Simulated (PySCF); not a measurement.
# C₆H₆O₂: runs on many settings

Aim: see how C₆H₆O₂ (`C#CC(=O)OCC=C`) answers to the choice of functional, basis, grid and SCF options, and what happens with inputs that are wrong on purpose.

Programs: PySCF 2.14.0, with density-fitted response routines of our own. Each step states its level of theory. These are calculated values for one molecule in the gas phase, unless marked as measured. Atoms count from 0, in the outputs and in this text.

## 1. The starting structure

14 atoms, charge 0, multiplicity 1; geometry from: GFN2-xTB.

Bonds of the start (Å): C0–C1 1.20, C1–C2 1.45, C2–O3 1.20, C2–O4 1.34, O4–C5 1.43, C5–C6 1.50, C6–C7 1.32, C0–H8 1.05, C5–H9 1.09, C5–H10 1.09, C6–H11 1.08, C7–H12 1.08, C7–H13 1.08.

## 2. TDDFT and polarisability: BHandHLYP/MINI

What the job is given:

```
{"job": {"kind": "uv", "xc": "BHandHLYP", "basis": "MINI", "nstates": 25, "ntriplets": 0, "tda": false, "scf": {"guess": "1e", "max_cycle": 55}}, "charge": 0, "multiplicity": 1}
C      3.650875    -0.261046     1.091735
C      2.555829     0.016039     0.688235
C      1.240420     0.419282     0.244372
O      0.680882     1.416997     0.615562
O      0.756508    -0.459324    -0.638715
C     -0.553225    -0.192043    -1.148201
C     -1.609735    -0.672240    -0.198880
C     -2.576525     0.092473     0.269339
H      4.609652    -0.517256     1.437256
H     -0.660488     0.882442    -1.329323
H     -0.600494    -0.741247    -2.093070
H     -1.510544    -1.706841     0.101318
H     -3.317049    -0.285357     0.953101
H     -2.666784     1.127748    -0.014897
```

With the program's defaults for keys left out, this is: TDDFT BHandHLYP/MINI, vertical, gas phase, core orbitals frozen in the response.

On the command line:

```bash
OMP_NUM_THREADS=1 python probes_run.py task.json out
```

One launch serves the whole session: the jobs run in the order shown.

What it wrote:

```text
final grid: 121896 points
cycle   1  E = -309.0696507481  dE =  3.383e+01  |g| = 4.781e+00  |ddm| = 3.358e+01
cycle   2  E = -336.5219532015  dE = -2.745e+01  |g| = 2.738e+00  |ddm| = 3.742e+01
cycle   3  E = -346.0674947300  dE = -9.546e+00  |g| = 5.466e+00  |ddm| = 2.810e+01
cycle   4  E = -351.7281347579  dE = -5.661e+00  |g| = 5.560e+00  |ddm| = 5.123e+00
cycle   5  E = -350.7702907625  dE =  9.578e-01  |g| = 5.738e+00  |ddm| = 1.905e+00
cycle   6  E = -350.8051892293  dE = -3.490e-02  |g| = 5.752e+00  |ddm| = 4.452e-02
cycle   7  E = -350.5156705616  dE =  2.895e-01  |g| = 5.862e+00  |ddm| = 5.489e-01
cycle   8  E = -350.0013380634  dE =  5.143e-01  |g| = 5.919e+00  |ddm| = 1.058e+00
cycle   9  E = -349.9357935895  dE =  6.554e-02  |g| = 5.898e+00  |ddm| = 7.165e-01
cycle  10  E = -325.6254779520  dE =  2.431e+01  |g| = 5.882e+00  |ddm| = 2.206e+01
cycle  11  E = -335.7325854887  dE = -1.011e+01  |g| = 3.370e+00  |ddm| = 3.599e+01
cycle  12  E = -348.7620026053  dE = -1.303e+01  |g| = 6.157e+00  |ddm| = 3.148e+01
cycle  13  E = -358.4318125552  dE = -9.670e+00  |g| = 5.212e+00  |ddm| = 1.700e+01
cycle  14  E = -356.7615927980  dE =  1.670e+00  |g| = 5.553e+00  |ddm| = 1.647e+00
cycle  15  E = -356.0440733713  dE =  7.175e-01  |g| = 5.645e+00  |ddm| = 1.080e+00
cycle  16  E = -355.8201749676  dE =  2.239e-01  |g| = 5.680e+00  |ddm| = 3.695e-01
cycle  17  E = -356.2043723060  dE = -3.842e-01  |g| = 5.632e+00  |ddm| = 4.082e-01
cycle  18  E = -354.5111568481  dE =  1.693e+00  |g| = 5.748e+00  |ddm| = 1.644e+00
cycle  19  E = -346.0679847329  dE =  8.443e+00  |g| = 6.038e+00  |ddm| = 6.688e+00
cycle  20  E = -337.0116555925  dE =  9.056e+00  |g| = 4.295e+00  |ddm| = 2.745e+01
cycle  21  E = -362.4399853768  dE = -2.543e+01  |g| = 4.779e+00  |ddm| = 2.409e+01
cycle  22  E = -360.7027951223  dE =  1.737e+00  |g| = 4.836e+00  |ddm| = 8.588e+00
cycle  23  E = -368.4369179495  dE = -7.734e+00  |g| = 4.487e+00  |ddm| = 1.072e+01
cycle  24  E = -368.0694344513  dE =  3.675e-01  |g| = 4.383e+00  |ddm| = 8.110e+00
cycle  25  E = -369.5401739637  dE = -1.471e+00  |g| = 4.192e+00  |ddm| = 4.326e+00
cycle  26  E = -367.6567088226  dE =  1.883e+00  |g| = 4.573e+00  |ddm| = 5.332e+00
cycle  27  E = -368.2150568098  dE = -5.583e-01  |g| = 4.559e+00  |ddm| = 1.327e+00
cycle  28  E = -366.9465246313  dE =  1.269e+00  |g| = 4.686e+00  |ddm| = 2.960e+00
cycle  29  E = -340.9020169313  dE =  2.604e+01  |g| = 4.603e+00  |ddm| = 2.225e+01
cycle  30  E = -371.4563655569  dE = -3.055e+01  |g| = 3.528e+00  |ddm| = 2.023e+01
cycle  31  E = -366.9219156322  dE =  4.534e+00  |g| = 3.871e+00  |ddm| = 6.192e+00
cycle  32  E = -375.2765350326  dE = -8.355e+00  |g| = 3.194e+00  |ddm| = 6.764e+00
cycle  33  E = -376.9872356474  dE = -1.711e+00  |g| = 2.505e+00  |ddm| = 1.819e+00
cycle  34  E = -378.0069378181  dE = -1.020e+00  |g| = 1.698e+00  |ddm| = 2.012e+00
cycle  35  E = -378.8226432686  dE = -8.157e-01  |g| = 1.114e+00  |ddm| = 1.802e+00
cycle  36  E = -379.2490264633  dE = -4.264e-01  |g| = 4.744e-01  |ddm| = 1.728e+00
cycle  37  E = -379.2789752420  dE = -2.995e-02  |g| = 3.686e-01  |ddm| = 7.208e-01
cycle  38  E = -379.3330763590  dE = -5.410e-02  |g| = 9.966e-02  |ddm| = 6.103e-01
cycle  39  E = -379.3363436057  dE = -3.267e-03  |g| = 4.899e-02  |ddm| = 2.608e-01
cycle  40  E = -379.3371143062  dE = -7.707e-04  |g| = 1.062e-02  |ddm| = 8.130e-02
cycle  41  E = -379.3371494291  dE = -3.512e-05  |g| = 2.117e-03  |ddm| = 1.702e-02
cycle  42  E = -379.3371517347  dE = -2.306e-06  |g| = 4.866e-04  |ddm| = 5.322e-03
cycle  43  E = -379.3371519218  dE = -1.871e-07  |g| = 1.955e-04  |ddm| = 1.461e-03
cycle  44  E = -379.3371519585  dE = -3.678e-08  |g| = 4.956e-05  |ddm| = 7.502e-04
cycle  45  E = -379.3371519618  dE = -3.217e-09  |g| = 1.915e-05  |ddm| = 2.245e-04
cycle  46  E = -379.3371519621  dE = -3.117e-10  |g| = 9.824e-06  |ddm| = 6.858e-05
converged SCF energy = -379.3371519621

Static polarisability (au): isotropic 44.867, principal 27.274 34.821 72.506

Singlet excitations
state   eV       nm        f      main configurations
  1   4.6982    263.9   0.00052   H->L 0.65, H-2->L 0.13, H-1->L 0.11
  2   6.2607    198.0   0.00035   H-4->L 0.74, H-2->L 0.08
  3   6.7535    183.6   0.03875   H-3->L 0.52, H-4->L+2 0.14, H-2->L 0.09
  4   7.3031    169.8   0.00023   H-3->L+2 0.74, H-2->L+2 0.10
  5   7.4387    166.7   0.10271   H-1->L 0.45, H-2->L 0.26, H-3->L 0.10
  6   7.4978    165.4   0.00550   H-5->L 0.62, H-1->L 0.17
  7   7.9461    156.0   0.00504   H-2->L 0.26, H->L 0.25, H-5->L 0.17
  8   7.9957    155.1   0.00054   H-1->L+1 0.40, H-2->L+1 0.29
  9   8.4965    145.9   0.13513   H->L+1 0.86
 10   8.9877    137.9   0.37972   H-2->L+1 0.49, H-1->L+1 0.30
 11   9.1256    135.9   0.06608   H-6->L+1 0.60, H-1->L+1 0.16
 12   9.3424    132.7   0.04111   H->L+2 0.37, H-1->L+2 0.21, H-4->L+2 0.11
 13   9.4712    130.9   0.02292   H-2->L+2 0.32, H-1->L+2 0.23, H->L+2 0.18
 14   9.5523    129.8   0.05416   H-5->L+1 0.76
 15   9.9998    124.0   0.36715   H-3->L 0.22, H-3->L+3 0.17, H-4->L+1 0.10
 16  10.0034    123.9   0.03337   H-3->L+1 0.71
 17  10.1897    121.7   0.02823   H-7->L 0.40, H-10->L 0.10, H-9->L 0.10
 18  10.2954    120.4   0.00821   H-4->L+1 0.39, H-6->L 0.38
 19  10.3624    119.6   0.01900   H-6->L 0.29, H-4->L+1 0.23, H-2->L+2 0.12
 20  10.5076    118.0   0.01604   H-4->L+2 0.25, H-1->L+2 0.21, H-2->L+2 0.18
 21  10.6329    116.6   0.00048   H->L+3 0.47, H-2->L+3 0.16, H-1->L+3 0.13
 22  10.8140    114.7   0.01433   H-5->L+2 0.55, H-7->L+1 0.12, H-9->L+1 0.09
 23  11.1484    111.2   0.01947   H-9->L+1 0.24, H-5->L+2 0.21, H-7->L+1 0.21
 24  11.3440    109.3   0.00389   H-4->L+3 0.60, H->L+3 0.20
 25  11.4975    107.8   0.05187   H-8->L 0.43, H-1->L+3 0.11, H-2->L+3 0.09
```

Run time: 13 s. Hardware: 1 thread of Arm Neoverse V1, shared host; peak memory 0.36 GiB.

The run ended normally, but its values are not to be used for the molecule: the basis MINI is minimal.

## 3. Shielding tensors: BHandHLYP/pcSseg-1

Same as in step 2 but for these lines:

```diff
@@ -1,2 +1,2 @@
-{"job": {"kind": "uv", "xc": "BHandHLYP", "basis": "MINI", "nstates": 25, "ntriplets": 0, "tda": false, "scf": {"guess": "1e", "max_cycle": 55}}, "charge": 0, "multiplicity": 1}
+{"job": {"kind": "nmr", "xc": "BHandHLYP", "basis": "pcSseg-1", "pop": true}, "charge": 0, "multiplicity": 1}
 C      3.650875    -0.261046     1.091735
```

Method: GIAO BHandHLYP/pcSseg-1 NMR shielding, non-relativistic, gas phase.

What it wrote:

```text
coarse grid: 12408 points
cycle   1  E = -382.1148523397  dE =  1.570e+00  |g| = 8.980e-01  |ddm| = 3.499e+00
cycle   2  E = -382.0063834389  dE =  1.085e-01  |g| = 1.229e+00  |ddm| = 1.788e+00
cycle   3  E = -382.2698785371  dE = -2.635e-01  |g| = 1.806e-01  |ddm| = 1.146e+00
cycle   4  E = -382.2752490692  dE = -5.371e-03  |g| = 7.772e-02  |ddm| = 1.614e-01
cycle   5  E = -382.2762947087  dE = -1.046e-03  |g| = 1.514e-02  |ddm| = 5.676e-02
cycle   6  E = -382.2763460124  dE = -5.130e-05  |g| = 4.921e-03  |ddm| = 1.736e-02
cycle   7  E = -382.2763517969  dE = -5.784e-06  |g| = 2.636e-03  |ddm| = 5.298e-03
final grid: 121896 points
cycle   8  E = -382.3340709688  dE = -1.578e-05  |g| = 4.535e-03  |ddm| = 1.786e-02
cycle   9  E = -382.3340664559  dE =  4.513e-06  |g| = 6.352e-03  |ddm| = 7.517e-03
cycle  10  E = -382.3340757844  dE = -9.328e-06  |g| = 6.160e-04  |ddm| = 4.417e-03
cycle  11  E = -382.3340758744  dE = -9.008e-08  |g| = 1.763e-04  |ddm| = 5.184e-04
cycle  12  E = -382.3340758806  dE = -6.172e-09  |g| = 1.089e-04  |ddm| = 1.953e-04
cycle  13  E = -382.3340758828  dE = -2.157e-09  |g| = 2.129e-05  |ddm| = 9.911e-05
cycle  14  E = -382.3340758829  dE = -1.376e-10  |g| = 1.452e-05  |ddm| = 2.802e-05
converged SCF energy = -382.3340758829

GIAO shielding tensors (ppm)
atom      isotropic    diamagn.    paramagn.     s11        s22        s33       span
  0 C      103.854     257.798    -153.944     28.328     46.094    237.139    208.811
  1 C      108.027     250.947    -142.921      4.078     21.473    298.529    294.450
  2 C       24.061     250.156    -226.095    -85.619     74.652     83.151    168.771
  3 O     -130.856     405.810    -536.666   -432.004   -273.136    312.573    744.577
  4 O      123.137     404.942    -281.805    -54.917    195.913    228.415    283.332
  5 C      117.701     244.569    -126.868     86.753    118.260    148.089     61.336
  6 C       44.812     257.614    -212.802    -79.323     57.765    155.995    235.318
  7 C       56.135     253.558    -197.422    -66.176     71.555    163.027    229.203
  8 H       29.533      32.252      -2.718     24.819     25.103     38.678     13.859
  9 H       26.794      31.732      -4.938     24.017     26.264     30.101      6.084
 10 H       27.473      29.141      -1.669     23.175     27.203     32.039      8.864
 11 H       25.889      31.953      -6.064     23.544     25.637     28.486      4.942
 12 H       26.291      28.891      -2.600     23.282     25.608     29.982      6.700
 13 H       26.143      31.298      -5.155     22.406     25.816     30.207      7.801
```

Run time: 19 s. Hardware: 1 thread of Arm Neoverse V1, shared host; peak memory 0.76 GiB.

Shifts follow as δ = σ(reference) − σ, with reference shieldings (ppm) from runs at the same level and on the same kind of geometry: ¹H TMS 31.90, ¹³C TMS 186.6, ¹⁷O H2O 336.3. The references are single molecules in the gas phase, so shifts against H2O, NH3, PH3, H3PO4 or CFCl3 are not on the usual liquid scales and can be off by tens of ppm. Atoms listed in one row are averaged.

| atoms | environment | σ (ppm) | δ (ppm) |
| --- | --- | --- | --- |
| C2 | ester carbonyl carbon | 24.1 | 162.5 |
| C6 | alkene CH | 44.8 | 141.8 |
| C7 | terminal =CH2 carbon | 56.1 | 130.4 |
| C0 | terminal alkyne carbon | 103.9 | 82.7 |
| C1 | alkyne carbon | 108.0 | 78.6 |
| C5 | allylic sp3 CH2 bonded to O | 117.7 | 68.9 |
| H11 | hydrogen on an alkene CH | 25.89 | 6.01 |
| H13 | hydrogen on a terminal =CH2 carbon | 26.14 | 5.75 |
| H12 | hydrogen on a terminal =CH2 carbon | 26.29 | 5.61 |
| H9, H10 | hydrogen on an allylic sp3 CH2 bonded to O | 27.13 | 4.76 |
| H8 | hydrogen on a terminal alkyne carbon | 29.53 | 2.36 |
| O3 | ester carbonyl oxygen | -130.9 | 467.2 |
| O4 | ester alkoxy oxygen | 123.1 | 213.2 |

The run also stored atomic charges by several schemes (e):

| atoms | Mulliken | IAO | Hirshfeld | ESP fit |
| --- | --- | --- | --- | --- |
| C0 | -0.18 | -0.16 | -0.06 | -0.16 |
| C1 | 0.22 | -0.07 | -0.05 | -0.39 |
| C2 | 0.45 | 0.57 | 0.25 | 1.03 |
| O3 | -0.42 | -0.47 | -0.26 | -0.56 |
| O4 | -0.52 | -0.37 | -0.12 | -0.42 |
| C5 | 0.16 | -0.04 | 0.01 | 0.01 |
| C6 | -0.27 | -0.15 | -0.05 | -0.08 |
| C7 | -0.09 | -0.28 | -0.09 | -0.49 |

Mayer bond orders: C0–C1 2.49, C1–C2 0.96, C2–O3 1.93, C2–O4 1.11, O4–C5 0.80, C5–C6 1.05, C6–C7 1.98.

(Continued in part 2 of 2.)
